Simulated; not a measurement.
# Pb2F: one candidate structure

Where does Pb2F go from the start given, anti-LaI2 type (I4/mmm, No. 139)?

Method: DFT PBE, scalar-relativistic, plane waves, PAW.

**1. The starting structure**

Symmetry: I4/mmm, No. 139, tetragonal system. The conventional cell has a = 3.577 Å, b = 3.577 Å, c = 12.742 Å, α = 90.00°, β = 90.00°, γ = 90.00°. Around Pb (site symmetry 4mm) lie 4 F at 3.06 Å and 5 Pb at 3.44 to 3.58 Å. Around F (site symmetry 4/mmm) lie 8 Pb at 3.06 Å.

Structure file:

```xyz
3
Lattice="-1.7886 1.7886 6.3709 1.7886 -1.7886 6.3709 1.7886 1.7886 -6.3709" Properties=species:S:1:pos:R:3 pbc="T T T"
Pb    0.0000    0.0000    4.6507
Pb    0.0000    0.0000    8.0910
F     0.0000    0.0000    0.0000
```

**2. A first look at the start**

File input.yaml:

```yaml
crystal:
  lattice:
    - [-1.7885897003, 1.7885897003, 6.370881722]
    - [1.7885897003, -1.7885897003, 6.370881722]
    - [1.7885897003, 1.7885897003, -6.370881722]
  atoms:
    - { symbol: Pb, position: [0.365, 0.365, 0.0] }
    - { symbol: Pb, position: [0.635, 0.635, 0.0] }
    - { symbol: F, position: [0.0, 0.0, 0.0] }
basis:
  ecutwfc: 420
kpoints:
  mp_grid: { grid: [8, 8, 8] }
hamiltonian:
  xc: pbe
scf:
  occupations: { method: gaussian, width: 0.1 }
  lower_state_search: "off"
output:
  forces: true
  stress: true
  eigenvalues: true
```

Command:

```
dft run input.yaml --threads 1 --pin off --max-ram 2560MiB --backend cpu --events-out ev --progress --plain --runs-dir out
```

The log of the run, shortened:

```text
Warning: RAYON_NUM_THREADS=1 ignored (pool sized by the plan → 1); use --threads N
[...]
Pseudopotentials: kind: paw
Pseudopotential: Pb, paw, valence charge 14, recommended cutoff 420 eV (normal), Pb.paw
Pseudopotential: F, paw, valence charge 7, recommended cutoff 420 eV (normal), F.paw
Functional definition: PBE
[...]
Crystal: 3 atoms, lattice volume = 81.523 Å³
Basis set: ecut = 420 eV, 1605 PW (Γ), FFT grids on a1+a3, a2+a3, a3, exchange–correlation on 48×48×96 points (8 copies of the dense FFT grid, shifted against one another)
Bands: 22, of which v1, the nominal top of the filled ones, is band 18 counted from 1 (17 counted from 0)
Symmetry: 16 space group operations
[...]
SCF iter   8: F=-24620.797049 eV  HF=-24620.797050 eV  |F-HF|=6.72e-9  |Δ(HF+E_count)|=   3.35e-8  Δρ=3.94e-6  dr2=1.30e-8  ethr=2.86e-10  ⟨swp⟩=6.2  Hψ=5001  notcnv=0
[...]
SCF converged after 8 iterations
Free energy (F): -24620.797049 eV
[...]
E sigma→0 (E₀):  -24620.795253 eV
Entropy (-TS):   -0.003593 eV (-1.198 meV/atom)
Fermi energy:    7.712191 eV
[...]
--- Forces (eV/Å), atoms counted from 1 ---
  atom   1  Pb     0.00000000     0.00000000    -0.29316609
  atom   2  Pb     0.00000000     0.00000000     0.29316609
  atom   3  F     -0.00000000     0.00000000     0.00000000
[...]
--- Stress (GPa, compression-positive) ---
       -4.500787      -0.000000       0.000000
       -0.000000      -4.500787       0.000000
        0.000000      -0.000000      -5.431592
  P = ⅓ Tr σ = -4.8111 GPa (-48.111 kbar)
--- Band table (eV; the first three rows and the last of 59) ---
[... band rows left out ...]
[...]
```

Wall time 4.8 s (1 thread of Intel Xeon Platinum 8375C at 2.90GHz (Ice Lake), shared host); peak memory 0.42 GiB.

The probe gives pressure -4.8 GPa, largest force 0.29 eV/Å, gap on this mesh none (metal). Stress or forces are large, so a loose relaxation on a coarse mesh comes first.

(Continued in part 2 of 3.)
